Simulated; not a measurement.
# Ge4Pd: one candidate of a structure search, part 2 of 3

Where does this trial cell of Ge4Pd go when cell and atoms are let free?

DFT PBE, scalar-relativistic, plane waves, PAW.

**3. A loose first relaxation**

The input, input.yaml:

```yaml
crystal:
  lattice:
    - [5.330921, 0.0, 0.0]
    - [-2.6654605, 4.61671301, 0.0]
    - [0.0, 0.0, 4.22815429]
  atoms:
    - { symbol: Ge, position: [0.5, 0.0, 0.0] }
    - { symbol: Ge, position: [0.0, 0.5, 0.0] }
    - { symbol: Ge, position: [0.5, 0.5, 0.0] }
    - { symbol: Ge, position: [0.0, 0.0, 0.5] }
    - { symbol: Pd, position: [0.0, 0.0, 0.0] }
basis:
  ecutwfc: 420
kpoints:
  mp_grid: { grid: [6, 6, 4] }
hamiltonian:
  xc: pbe
scf:
  occupations: { method: gaussian, width: 0.1 }
  lower_state_search: "off"
output:
  forces: true
  stress: true
  eigenvalues: true
relax:
  adjacent_minimum: "off"
  f_tol: 0.04
  max_steps: 70
  cell: { stress_tol: 0.4 }
```

On the command line:

```console
$ dft run input.yaml --threads 1 --pin off --max-ram 2560MiB --backend cpu --events-out ev --progress --plain --runs-dir out
```

Standard output:

```text
Warning: RAYON_NUM_THREADS=1 ignored (pool sized by the plan → 1); use --threads N
Engine: dft, x86_64-unknown-linux-gnu
Pseudopotentials: kind: paw
Pseudopotential: Ge, paw, valence charge 14, recommended cutoff 420 eV (normal), Ge.paw
Pseudopotential: Pd, paw, valence charge 18, recommended cutoff 420 eV (normal), Pd.paw
Functional definition: PBE
  parameter kappa = 0.804
  parameter beta = 0.06672455060314922
  exchange = pbe_x(kappa = kappa, mu = beta*pi^2/3)
  correlation = pbe_c(beta = beta)
Crystal: 5 atoms, lattice volume = 104.061 Å³
Basis set: ecut = 420 eV, 2025 PW (Γ), exchange–correlation on 72×72×60 points (8 copies of the dense FFT grid, shifted against one another)
Bands: 45, of which v1, the nominal top of the filled ones, is band 37 counted from 1 (36 counted from 0)
Symmetry: 24 space group operations
Space group: P6/mmm (ITA 191), of the structure as read, at distance tolerance 4.7e-5 Å
k-points: 21 of 144
Non-local potential: Ge, projectors of the file, l = 0: 2, l = 1: 2, l = 2: 3, l = 3: 1
Non-local potential: Pd, projectors of the file, l = 0: 2, l = 1: 2, l = 2: 2, l = 3: 1
PAW form: soft (Blöchl's): semilocal exchange-correlation on the pseudo side does not see the compensation charge
PAW one-centre angular grid: Ge, 590 points (default); XC on 64 Gauss nodes
PAW one-centre angular grid: Pd, 590 points (default); XC on 64 Gauss nodes
Initial density: superposition of atomic densities (neutral atoms: chi_scale 0, normalization atom), corrected by the library's trained network
Initial wavefunctions: pseudopotential atomic-orbital guess
Functional: x = pbe(κ = 0.804, μ = 0.2195149727645171), c = pbe(β = 0.06672455060314922)
SCF iter   1: F=—  HF=-24149.147811 eV  |F-HF|=—  |Δ(HF+E_count)|=         —  Δρ=5.35e-3  dr2=2.97e-2  ethr=1.77e-3  ⟨swp⟩=5.9  Hψ=3379  notcnv=0  defer=2
preconditioner: auto → LDOS  [metal: Δε(μ)=0.071 eV  Ē_g=20.321 eV  σ=0.100 eV  W_gap=0.38  n_scr=26 (ndim 8)  ℏωp=29.6 eV  f_vac=0.054  D(μ)=2.22/eV (n_scr^D=8)  β→1.0]
SCF iter   2: F=—  HF=-24149.143086 eV  |F-HF|=—  |Δ(HF+E_count)|=   4.73e-3  Δρ=1.88e-3  dr2=5.24e-3  ethr=4.01e-5  ⟨swp⟩=2.0  Hψ=1926  notcnv=0  defer=23
SCF iter   3: F=—  HF=-24149.142320 eV  |F-HF|=—  |Δ(HF+E_count)|=   7.65e-4  Δρ=5.28e-4  dr2=2.75e-4  ethr=7.08e-6  ⟨swp⟩=2.0  Hψ=1662  notcnv=0  defer=23
SCF iter   4: F=—  HF=-24149.142395 eV  |F-HF|=—  |Δ(HF+E_count)|=   7.50e-5  Δρ=3.79e-4  dr2=1.37e-4  ethr=3.71e-7  ⟨swp⟩=2.0  Hψ=1684  notcnv=0  defer=23
SCF iter   5: F=—  HF=-24149.142352 eV  |F-HF|=—  |Δ(HF+E_count)|=   4.31e-5  Δρ=3.43e-5  dr2=1.32e-6  ethr=1.85e-7  ⟨swp⟩=2.0  Hψ=1653  notcnv=0  defer=23
SCF iter   6: F=—  HF=-24149.142281 eV  |F-HF|=—  |Δ(HF+E_count)|=   7.08e-5  Δρ=1.45e-5  dr2=1.86e-7  ethr=1.78e-9  ⟨swp⟩=2.0  Hψ=1671  notcnv=0  defer=23
SCF iter   7: F=-24149.142281 eV  HF=-24149.142281 eV  |F-HF|=2.66e-9  |Δ(HF+E_count)|=   4.17e-8  Δρ=3.63e-6  dr2=1.20e-8  ethr=1.35e-10  ⟨swp⟩=8.6  Hψ=3934  notcnv=0
SCF 1 converged in 7 iterations: F = -24149.142281 eV  dr2 = 1.20e-8
relax step   1: F+E_penalty+E_count = -24149.14228145 eV  Δ(F+E_penalty+E_count) = +0.000e0 eV  max|allowed force component| = 7.239e-30 eV/Å  Δτ_max = 0.0000 Å  P = +19.386 GPa  Ω = 104.061 Å³  (7 SCF iters, dr2 threshold 1.00e-7 eV, accepted)
Crystal: 5 atoms, lattice volume = 114.314 Å³
Basis set: ecut = 420 eV, 2265 PW (Γ), exchange–correlation on 72×72×60 points (8 copies of the dense FFT grid, shifted against one another)
Initial density: handed on by an earlier stage of this run
Initial wavefunctions: those handed on with the density
iter 1 solved again at ethr=3.17e-4 eV; its pass at ethr=3.10e-3 eV (dr2=2.34e-1 eV) is discarded
SCF iter   1: F=—  HF=-24150.183270 eV  |F-HF|=—  |Δ(HF+E_count)|=         —  Δρ=9.60e-3  dr2=2.40e-1  ethr=3.17e-4  ⟨swp⟩=1.0  Hψ=4155  notcnv=0
preconditioner: auto → LDOS  [metal: Δε(μ)=0.070 eV  Ē_g=19.930 eV  σ=0.100 eV  W_gap=0.35  n_scr=26 (ndim 8)  ℏωp=28.2 eV  f_vac=0.088  D(μ)=2.13/eV (n_scr^D=8)  β→1.0]
SCF iter   2: F=—  HF=-24150.156837 eV  |F-HF|=—  |Δ(HF+E_count)|=   2.64e-2  Δρ=8.44e-3  dr2=9.10e-2  ethr=3.17e-4  ⟨swp⟩=2.1  Hψ=1318  notcnv=0
SCF iter   3: F=—  HF=-24150.142663 eV  |F-HF|=—  |Δ(HF+E_count)|=   1.42e-2  Δρ=2.34e-3  dr2=7.15e-3  ethr=1.23e-4  ⟨swp⟩=2.0  Hψ=1952  notcnv=0  defer=7
SCF iter   4: F=—  HF=-24150.141329 eV  |F-HF|=—  |Δ(HF+E_count)|=   1.33e-3  Δρ=3.63e-4  dr2=1.86e-4  ethr=9.66e-6  ⟨swp⟩=2.0  Hψ=1070  notcnv=0  defer=7
SCF iter   5: F=—  HF=-24150.141225 eV  |F-HF|=—  |Δ(HF+E_count)|=   1.04e-4  Δρ=4.65e-5  dr2=1.51e-6  ethr=2.52e-7  ⟨swp⟩=2.0  Hψ=1624  notcnv=0  defer=7
SCF iter   6: F=-24150.141224 eV  HF=-24150.141224 eV  |F-HF|=1.24e-7  |Δ(HF+E_count)|=   8.85e-7  Δρ=1.36e-5  dr2=2.03e-7  ethr=6.76e-10  ⟨swp⟩=8.1  Hψ=4077  notcnv=0
SCF 2 converged in 6 iterations: F = -24150.141224 eV  dr2 = 2.03e-7
relax step   2: F+E_penalty+E_count = -24150.14122355 eV  Δ(F+E_penalty+E_count) = -9.989e-1 eV  max|allowed force component| = 3.618e-29 eV/Å  Δτ_max = 0.0000 Å  P = +8.219 GPa  Ω = 114.314 Å³  energy of the carried Pulay correction = -2.655e-3 eV  (6 SCF iters, dr2 threshold 5.00e-7 eV, accepted)
Crystal: 5 atoms, lattice volume = 123.094 Å³
Basis set: ecut = 420 eV, 2391 PW (Γ), exchange–correlation on 72×72×60 points (8 copies of the dense FFT grid, shifted against one another)
iter 1 solved again at ethr=2.32e-4 eV; its pass at ethr=3.10e-3 eV (dr2=1.72e-1 eV) is discarded
SCF iter   1: F=—  HF=-24150.491861 eV  |F-HF|=—  |Δ(HF+E_count)|=         —  Δρ=8.23e-3  dr2=1.75e-1  ethr=2.32e-4  ⟨swp⟩=1.0  Hψ=4147  notcnv=0
preconditioner: auto → LDOS  [metal: Δε(μ)=0.020 eV  Ē_g=19.669 eV  σ=0.100 eV  W_gap=0.11  n_scr=26 (ndim 8)  ℏωp=27.2 eV  f_vac=0.109  D(μ)=2.44/eV (n_scr^D=20)  β→1.0]
SCF iter   2: F=—  HF=-24150.469756 eV  |F-HF|=—  |Δ(HF+E_count)|=   2.21e-2  Δρ=5.93e-3  dr2=4.31e-2  ethr=2.32e-4  ⟨swp⟩=2.0  Hψ=1288  notcnv=0
SCF iter   3: F=—  HF=-24150.463340 eV  |F-HF|=—  |Δ(HF+E_count)|=   6.42e-3  Δρ=1.93e-3  dr2=5.40e-3  ethr=5.83e-5  ⟨swp⟩=2.0  Hψ=1936  notcnv=0  defer=3
SCF iter   4: F=—  HF=-24150.462397 eV  |F-HF|=—  |Δ(HF+E_count)|=   9.44e-4  Δρ=3.41e-4  dr2=1.88e-4  ethr=7.29e-6  ⟨swp⟩=2.0  Hψ=1062  notcnv=0  defer=3
SCF iter   5: F=—  HF=-24150.462314 eV  |F-HF|=—  |Δ(HF+E_count)|=   8.32e-5  Δρ=3.67e-5  dr2=1.23e-6  ethr=2.54e-7  ⟨swp⟩=2.0  Hψ=1661  notcnv=0  defer=3
SCF iter   6: F=-24150.462313 eV  HF=-24150.462313 eV  |F-HF|=1.38e-7  |Δ(HF+E_count)|=   4.43e-7  Δρ=1.16e-5  dr2=1.54e-7  ethr=6.76e-10  ⟨swp⟩=8.0  Hψ=3993  notcnv=0
SCF 3 converged in 6 iterations: F = -24150.462313 eV  dr2 = 1.54e-7
relax step   3: F+E_penalty+E_count = -24150.46231313 eV  Δ(F+E_penalty+E_count) = -3.211e-1 eV  max|allowed force component| = 8.415e-30 eV/Å  Δτ_max = 0.0000 Å  P = +2.004 GPa  Ω = 123.094 Å³  energy of the carried Pulay correction = -4.750e-3 eV  (6 SCF iters, dr2 threshold 5.00e-7 eV, accepted)
Crystal: 5 atoms, lattice volume = 127.018 Å³
Basis set: ecut = 420 eV, 2451 PW (Γ), exchange–correlation on 72×72×60 points (8 copies of the dense FFT grid, shifted against one another)
iter 1 solved again at ethr=4.34e-5 eV; its pass at ethr=3.10e-3 eV (dr2=3.21e-2 eV) is discarded
SCF iter   1: F=—  HF=-24150.505546 eV  |F-HF|=—  |Δ(HF+E_count)|=         —  Δρ=3.87e-3  dr2=3.25e-2  ethr=4.34e-5  ⟨swp⟩=1.0  Hψ=4732  notcnv=0
preconditioner: auto → LDOS  [metal: Δε(μ)=0.020 eV  Ē_g=19.575 eV  σ=0.100 eV  W_gap=0.11  n_scr=26 (ndim 8)  ℏωp=26.8 eV  f_vac=0.121  D(μ)=2.51/eV (n_scr^D=20)  β→1.0]
SCF iter   2: F=—  HF=-24150.501406 eV  |F-HF|=—  |Δ(HF+E_count)|=   4.14e-3  Δρ=2.38e-3  dr2=6.70e-3  ethr=4.34e-5  ⟨swp⟩=2.0  Hψ=1149  notcnv=0
SCF iter   3: F=—  HF=-24150.500432 eV  |F-HF|=—  |Δ(HF+E_count)|=   9.74e-4  Δρ=8.08e-4  dr2=9.43e-4  ethr=9.05e-6  ⟨swp⟩=2.0  Hψ=1721  notcnv=0
SCF iter   4: F=—  HF=-24150.500260 eV  |F-HF|=—  |Δ(HF+E_count)|=   1.71e-4  Δρ=1.57e-4  dr2=3.87e-5  ethr=1.27e-6  ⟨swp⟩=2.0  Hψ=1092  notcnv=0
SCF iter   5: F=—  HF=-24150.500222 eV  |F-HF|=—  |Δ(HF+E_count)|=   3.84e-5  Δρ=1.18e-5  dr2=1.80e-7  ethr=6.76e-10  ⟨swp⟩=4.3  Hψ=4623  notcnv=0
SCF iter   6: F=-24150.500222 eV  HF=-24150.500222 eV  |F-HF|=5.40e-8  |Δ(HF+E_count)|=   2.67e-8  Δρ=5.82e-6  dr2=2.67e-8  ethr=2.43e-10  ⟨swp⟩=2.0  Hψ=3452  notcnv=0
SCF 4 converged in 6 iterations: F = -24150.500222 eV  dr2 = 2.67e-8
relax step   4: F+E_penalty+E_count = -24150.50022211 eV  Δ(F+E_penalty+E_count) = -3.791e-2 eV  max|allowed force component| = 8.415e-30 eV/Å  Δτ_max = 0.0000 Å  P = -0.159 GPa  Ω = 127.018 Å³  energy of the carried Pulay correction = -5.698e-3 eV  (6 SCF iters, dr2 threshold 5.00e-7 eV, accepted)
Basis set: ecut = 420 eV, 2451 PW (Γ), exchange–correlation on 80×80×64 points (8 copies of the dense FFT grid, shifted against one another)
Initial wavefunctions: pseudopotential atomic-orbital guess (no wavefunctions were taken with the density)
iter 1 solved again at ethr=2.42e-6 eV; its pass at ethr=3.10e-3 eV (dr2=1.79e-3 eV) is discarded
SCF iter   1: F=—  HF=-24150.317699 eV  |F-HF|=—  |Δ(HF+E_count)|=         —  Δρ=3.81e-3  dr2=2.08e-3  ethr=2.42e-6  ⟨swp⟩=3.0  Hψ=4927  notcnv=0
preconditioner: auto → LDOS  [metal: Δε(μ)=0.015 eV  Ē_g=19.599 eV  σ=0.100 eV  W_gap=0.08  n_scr=26 (ndim 8)  ℏωp=26.8 eV  f_vac=0.118  D(μ)=2.46/eV (n_scr^D=20)  β→1.0]
SCF iter   2: F=—  HF=-24150.522150 eV  |F-HF|=—  |Δ(HF+E_count)|=   2.04e-1  Δρ=7.35e-4  dr2=1.70e-3  ethr=2.42e-6  ⟨swp⟩=2.9  Hψ=1796  notcnv=0
SCF iter   3: F=—  HF=-24150.520066 eV  |F-HF|=—  |Δ(HF+E_count)|=   2.08e-3  Δρ=3.98e-4  dr2=2.64e-4  ethr=2.29e-6  ⟨swp⟩=2.0  Hψ=1635  notcnv=0
SCF iter   4: F=—  HF=-24150.521612 eV  |F-HF|=—  |Δ(HF+E_count)|=   1.55e-3  Δρ=1.76e-4  dr2=7.43e-5  ethr=3.57e-7  ⟨swp⟩=2.1  Hψ=1582  notcnv=0
SCF iter   5: F=—  HF=-24150.521729 eV  |F-HF|=—  |Δ(HF+E_count)|=   1.17e-4  Δρ=4.13e-5  dr2=2.23e-6  ethr=1.00e-7  ⟨swp⟩=2.0  Hψ=1642  notcnv=0
SCF iter   6: F=—  HF=-24150.521737 eV  |F-HF|=—  |Δ(HF+E_count)|=   7.48e-6  Δρ=2.45e-5  dr2=8.01e-7  ethr=3.02e-9  ⟨swp⟩=2.0  Hψ=1727  notcnv=0
SCF iter   7: F=—  HF=-24150.521737 eV  |F-HF|=—  |Δ(HF+E_count)|=   1.30e-7  Δρ=2.71e-6  dr2=1.80e-8  ethr=1.08e-9  ⟨swp⟩=2.0  Hψ=1684  notcnv=0
SCF iter   8: F=-24150.521737 eV  HF=-24150.521737 eV  |F-HF|=3.64e-11  |Δ(HF+E_count)|=   9.92e-9  Δρ=4.34e-7  dr2=2.12e-10  ethr=4.32e-12  ⟨swp⟩=4.7  Hψ=2916  notcnv=0
the search or the solves at the SCF's close seem to have found levels that the self-consistency loop had missed (the run counts 2). By its estimate they hold under 1e-12 electrons; where the run keeps them, the occupations were computed again with them
SCF 5 converged in 8 iterations: F = -24150.521737 eV  dr2 = 2.12e-10
relax step   5: F+E_penalty+E_count = -24150.52173667 eV  Δ(F+E_penalty+E_count) = -2.151e-2 eV  max|allowed force component| = 5.522e-30 eV/Å  Δτ_max = 0.0000 Å  P = +0.197 GPa  Ω = 127.018 Å³  stress off target by 4.62e-1 GPa  SCF on the basis re-selected at this cell (its energy is not comparable with the rows above)  (8 SCF iters)
basis re-selected at this cell: Δ(F+E_penalty+E_count) = -2.151e-2 eV, ΔP = +0.356 GPa vs the last step (what re-selecting the basis moved, of the pressure what is left beyond the Pulay correction that the steps carried, after the strain that the cell walked since its last selection, with what the two solves' SCF thresholds leave and, on support functions, any second-order correction that the steps lacked; it is no measure of the basis error at this ecutwfc). The dense FFT grid was sized anew with the basis: this SCF ran on 40×40×32 points, the steps before it on 36×36×30, so part of this shift can come from that change (see relax.cell in the input reference). This SCF's stress stands 4.62e-1 GPa from its target on what of the cell is left free (relax.cell.stress_tol is 4.00e-1 GPa) and its largest allowed force component is 5.52e-30 eV/Å (relax.f_tol is 4.00e-2 eV/Å): not within both, so this SCF does not close the relaxation
Crystal: 5 atoms, lattice volume = 127.422 Å³
Basis set: ecut = 420 eV, 2487 PW (Γ), exchange–correlation on 80×80×64 points (8 copies of the dense FFT grid, shifted against one another)
iter 1 solved again at ethr=4.04e-7 eV; its pass at ethr=3.10e-3 eV (dr2=2.99e-4 eV) is discarded
SCF iter   1: F=—  HF=-24150.522334 eV  |F-HF|=—  |Δ(HF+E_count)|=         —  Δρ=4.31e-4  dr2=3.74e-4  ethr=4.04e-7  ⟨swp⟩=2.1  Hψ=3937  notcnv=0
preconditioner: auto → LDOS  [metal: Δε(μ)=0.029 eV  Ē_g=19.565 eV  σ=0.100 eV  W_gap=0.16  n_scr=26 (ndim 8)  ℏωp=26.7 eV  f_vac=0.119  D(μ)=2.35/eV (n_scr^D=8)  β→1.0]
SCF iter   2: F=—  HF=-24150.522318 eV  |F-HF|=—  |Δ(HF+E_count)|=   1.60e-5  Δρ=2.69e-4  dr2=8.75e-5  ethr=4.04e-7  ⟨swp⟩=2.0  Hψ=1703  notcnv=0
SCF iter   3: F=—  HF=-24150.522305 eV  |F-HF|=—  |Δ(HF+E_count)|=   1.34e-5  Δρ=8.36e-5  dr2=9.89e-6  ethr=1.18e-7  ⟨swp⟩=2.0  Hψ=1721  notcnv=0
SCF iter   4: F=-24150.522303 eV  HF=-24150.522303 eV  |F-HF|=2.60e-7  |Δ(HF+E_count)|=   1.73e-6  Δρ=1.39e-5  dr2=3.01e-7  ethr=6.76e-10  ⟨swp⟩=3.3  Hψ=3770  notcnv=0
SCF 6 converged in 4 iterations: F = -24150.522303 eV  dr2 = 3.01e-7
relax step   6: F+E_penalty+E_count = -24150.52230280 eV  Δ(F+E_penalty+E_count) = -5.661e-4 eV  max|allowed force component| = 3.418e-30 eV/Å  Δτ_max = 0.0000 Å  P = +0.026 GPa  Ω = 127.422 Å³  energy of the carried Pulay correction = -7.784e-5 eV  (4 SCF iters, dr2 threshold 5.00e-7 eV, accepted)
iter 1 solved again at ethr=6.36e-8 eV; its pass at ethr=3.10e-3 eV (dr2=4.70e-5 eV) is discarded
SCF iter   1: F=—  HF=-24150.515692 eV  |F-HF|=—  |Δ(HF+E_count)|=         —  Δρ=4.68e-4  dr2=1.16e-5  ethr=6.36e-8  ⟨swp⟩=3.6  Hψ=5607  notcnv=0
preconditioner: auto → LDOS  [metal: Δε(μ)=0.029 eV  Ē_g=19.567 eV  σ=0.100 eV  W_gap=0.16  n_scr=26 (ndim 8)  ℏωp=26.7 eV  f_vac=0.119  D(μ)=2.33/eV (n_scr^D=8)  β→1.0]
SCF iter   2: F=—  HF=-24150.522375 eV  |F-HF|=—  |Δ(HF+E_count)|=   6.68e-3  Δρ=3.69e-5  dr2=4.76e-6  ethr=1.57e-8  ⟨swp⟩=2.9  Hψ=1265  notcnv=0
SCF iter   3: F=—  HF=-24150.522369 eV  |F-HF|=—  |Δ(HF+E_count)|=   6.46e-6  Δρ=1.93e-5  dr2=5.65e-7  ethr=6.43e-9  ⟨swp⟩=2.0  Hψ=1191  notcnv=0
SCF iter   4: F=—  HF=-24150.522375 eV  |F-HF|=—  |Δ(HF+E_count)|=   6.48e-6  Δρ=1.35e-5  dr2=2.35e-7  ethr=7.63e-10  ⟨swp⟩=2.0  Hψ=1697  notcnv=0
SCF iter   5: F=—  HF=-24150.522375 eV  |F-HF|=—  |Δ(HF+E_count)|=   1.74e-8  Δρ=2.29e-6  dr2=6.02e-9  ethr=3.18e-10  ⟨swp⟩=2.0  Hψ=1703  notcnv=0
SCF iter   6: F=-24150.522375 eV  HF=-24150.522375 eV  |F-HF|=7.49e-10  |Δ(HF+E_count)|=   5.52e-9  Δρ=7.91e-7  dr2=8.92e-10  ethr=4.32e-12  ⟨swp⟩=4.3  Hψ=2891  notcnv=0
SCF 7 converged in 6 iterations: F = -24150.522375 eV  dr2 = 8.92e-10
relax step   7: F+E_penalty+E_count = -24150.52237545 eV  Δ(F+E_penalty+E_count) = -7.264e-5 eV  max|allowed force component| = 5.855e-30 eV/Å  Δτ_max = 0.0000 Å  P = +0.025 GPa  Ω = 127.422 Å³  stress off target by 7.03e-2 GPa  SCF on the basis re-selected at this cell (its energy is not comparable with the rows above)  (6 SCF iters)
basis re-selected at this cell: Δ(F+E_penalty+E_count) = -7.264e-5 eV, ΔP = -0.002 GPa vs the last step (what re-selecting the basis moved, of the pressure what is left beyond the Pulay correction that the steps carried, after the strain that the cell walked since its last selection, with what the two solves' SCF thresholds leave and, on support functions, any second-order correction that the steps lacked; it is no measure of the basis error at this ecutwfc). This SCF's stress stands 7.03e-2 GPa from its target on what of the cell is left free (relax.cell.stress_tol is 4.00e-1 GPa) and its largest allowed force component is 5.85e-30 eV/Å (relax.f_tol is 4.00e-2 eV/Å): within both
SCF converged after 6 iterations
Free energy (F): -24150.522375 eV
Harris-Foulkes:  -24150.522375 eV  (|F-HF|=7.49e-10)
Internal energy: -24150.510745 eV  (E = F + TS)
E sigma→0 (E₀):  -24150.516560 eV
Entropy (-TS):   -0.011631 eV (-2.326 meV/atom)
Fermi energy:    7.782726 eV
--- Per-component energies (eV) ---
  E_band       = -1010.303380
  E_kinetic    = 950.820291
  E_local      = -13843.631732  (includes V_loc(G=0)·N_el)
  E_nonlocal   = 1876.048740
  E_hartree    = 6012.045808
  E_xc         = -467.793212
  E_vxc        = -465.077627  (∫ρ·V_xc dr)
  E_paw        = -11814.183791  (= ΣΔE_a)
  E_vpaw       = -1552.555991  (= ΣTr[D̂ρ^β])
  E_aug_tail   = 0.001480  (compensation charges beyond the density's cutoff)
  E_ewald      = -6863.818329
  E_smearing   = -0.011631  (= −TS)
  E_closure    = 0.000000  (closes the sum)
  Σ components = -24150.522375   (vs F -24150.522375, Δ=0.00e0)
--- Forces (eV/Å), atoms counted from 1 ---
  atom   1  Ge     0.00000000     0.00000000     0.00000000
  atom   2  Ge     0.00000000     0.00000000     0.00000000
  atom   3  Ge    -0.00000000     0.00000000     0.00000000
  atom   4  Ge     0.00000000    -0.00000000     0.00000000
  atom   5  Pd     0.00000000     0.00000000     0.00000000
  max |Σ_I F_I| component: 1.28e-29 eV/Å
--- Stress (GPa, compression-positive) ---
        0.001953       0.000000       0.000000
        0.000000       0.001953       0.000000
        0.000000       0.000000       0.070312
  P = ⅓ Tr σ = 0.0247 GPa (0.247 kbar)
--- Band table (eV; the first three rows and the last of 21) ---
  k-point 0: bands = ["-77.3044", "-43.2847", "-42.9451", "-42.9451", "-17.3451", "-17.3451", "-17.2749", "-17.2526", "-17.2526", "-17.0332", "-17.0023", "-17.0023", "-16.9792", "-16.9550", "-16.9492", "-16.9492", "-16.9106", "-16.9074", "-16.9074", "-16.9021", "-16.9021", "-16.8526", "-16.8526", "-16.8001", "-3.5457", "-0.8744", "1.2133", "1.2133", "3.4293", "4.2457", "4.2457", "4.3777", "4.3777", "5.1579", "5.5840", "5.6102", "5.6102", "9.0937", "9.4651", "9.4651", "9.8669", "10.2375", "10.2375", "12.9459", "13.8376"]
  k-point 1: bands = ["-77.3043", "-43.2860", "-42.9451", "-42.9451", "-17.3450", "-17.3450", "-17.2619", "-17.2511", "-17.2511", "-17.0331", "-17.0023", "-17.0023", "-16.9793", "-16.9549", "-16.9496", "-16.9496", "-16.9106", "-16.9073", "-16.9073", "-16.9021", "-16.9021", "-16.8526", "-16.8526", "-16.8001", "-3.3709", "-0.7329", "1.2638", "1.2638", "3.4828", "3.5385", "3.8988", "3.8988", "4.7722", "4.7722", "5.6291", "5.6291", "6.0935", "7.7971", "9.2385", "9.2385", "9.5117", "9.5117", "11.8493", "13.1460", "13.8870"]
  k-point 2: bands = ["-77.3043", "-43.2873", "-42.9452", "-42.9452", "-17.3450", "-17.3450", "-17.2496", "-17.2496", "-17.2489", "-17.0330", "-17.0022", "-17.0022", "-16.9794", "-16.9548", "-16.9499", "-16.9499", "-16.9107", "-16.9071", "-16.9071", "-16.9022", "-16.9022", "-16.8526", "-16.8526", "-16.8001", "-3.1749", "-0.5493", "1.3162", "1.3162", "2.5559", "3.5382", "3.7354", "3.7354", "4.9936", "4.9936", "5.6515", "5.6515", "5.9255", "7.2244", "8.9607", "8.9607", "9.0056", "9.0056", "12.3903", "13.9381", "15.2846"]
  k-point 20: bands = ["-77.3043", "-43.2873", "-42.9453", "-42.9453", "-17.3450", "-17.3450", "-17.2497", "-17.2497", "-17.2489", "-16.9757", "-16.9757", "-16.9646", "-16.9495", "-16.9495", "-16.9402", "-16.9305", "-16.9225", "-16.9225", "-16.9216", "-16.9216", "-16.9119", "-16.8750", "-16.8750", "-16.8651", "-1.5150", "-1.5150", "-0.3491", "0.3281", "2.5806", "3.3587", "3.3587", "3.8860", "3.8860", "5.6639", "6.5572", "6.5572", "7.5382", "7.5382", "9.2914", "10.4681", "10.4681", "11.9773", "11.9773", "12.2273", "12.7801"]
--- Relaxed structure (5 steps of the walk, 5 accepted, 2 SCFs on fresh bases) ---
  F+E_penalty+E_count = -24150.52237545 eV   max|allowed force component| = 5.855e-30 eV/Å   (the final SCF, on the basis selected at the relaxed cell)
  cell:  # Å, volume = 127.4222 Å³
    - [5.5733343351834765, -5.457001715847041e-34, 0.0]
    - [-2.7866671675917383, 4.826649118052946, 0.0]
    - [0.0, 0.0, 4.7367897688232885]
  atoms:
    - { symbol: Ge, position: [0.5, -2.9331896719247775e-37, 0.0] }
    - { symbol: Ge, position: [0.0, 0.5, 0.0] }
    - { symbol: Ge, position: [0.5, 0.5, 0.0] }
    - { symbol: Ge, position: [8.774154819002233e-38, 4.671376144176658e-37, 0.5] }
    - { symbol: Pd, position: [1.5813555483726605e-36, -1.8142321304127948e-36, 0.0] }
```

Run time: 68 s. Hardware: 1 thread of Intel Xeon at 2.70GHz, shared host; peak memory 0.47 GiB.

Relaxation path:

```csv
step,energy from step 1 (eV/cell),largest force component (eV/Å),pressure (GPa),volume (Å³)
1,0.0000,0.0000,19.39,104.06
2,-0.9989,0.0000,8.22,114.31
3,-1.3200,0.0000,2.00,123.09
4,-1.3579,0.0000,-0.16,127.02
5,-1.3795,0.0000,0.20,127.02
6,-1.3800,0.0000,0.03,127.42
7,-1.3801,0.0000,0.02,127.42
```

Step 1 is the start. Steps 5, 7 each repeat the geometry before them on a plane-wave basis chosen anew, so the energy can jump there without any move.

|  | before | after | change |
| --- | --- | --- | --- |
| a (Å) | 5.331 | 5.573 | +4.5 % |
| b (Å) | 5.331 | 5.573 | +4.5 % |
| c (Å) | 4.228 | 4.737 | +12.0 % |
| volume (Å³/atom) | 20.81 | 25.48 | +22.5 % |
| shortest distance (Å) | 2.114 | 2.368 | +12.0 % |
| space group (0.01 Å) | P6/mmm | P6/mmm | same |

The run keeps the 24 symmetry operations of the start, so it could not have lowered the symmetry.

(Part 2 of 3 ends here.)
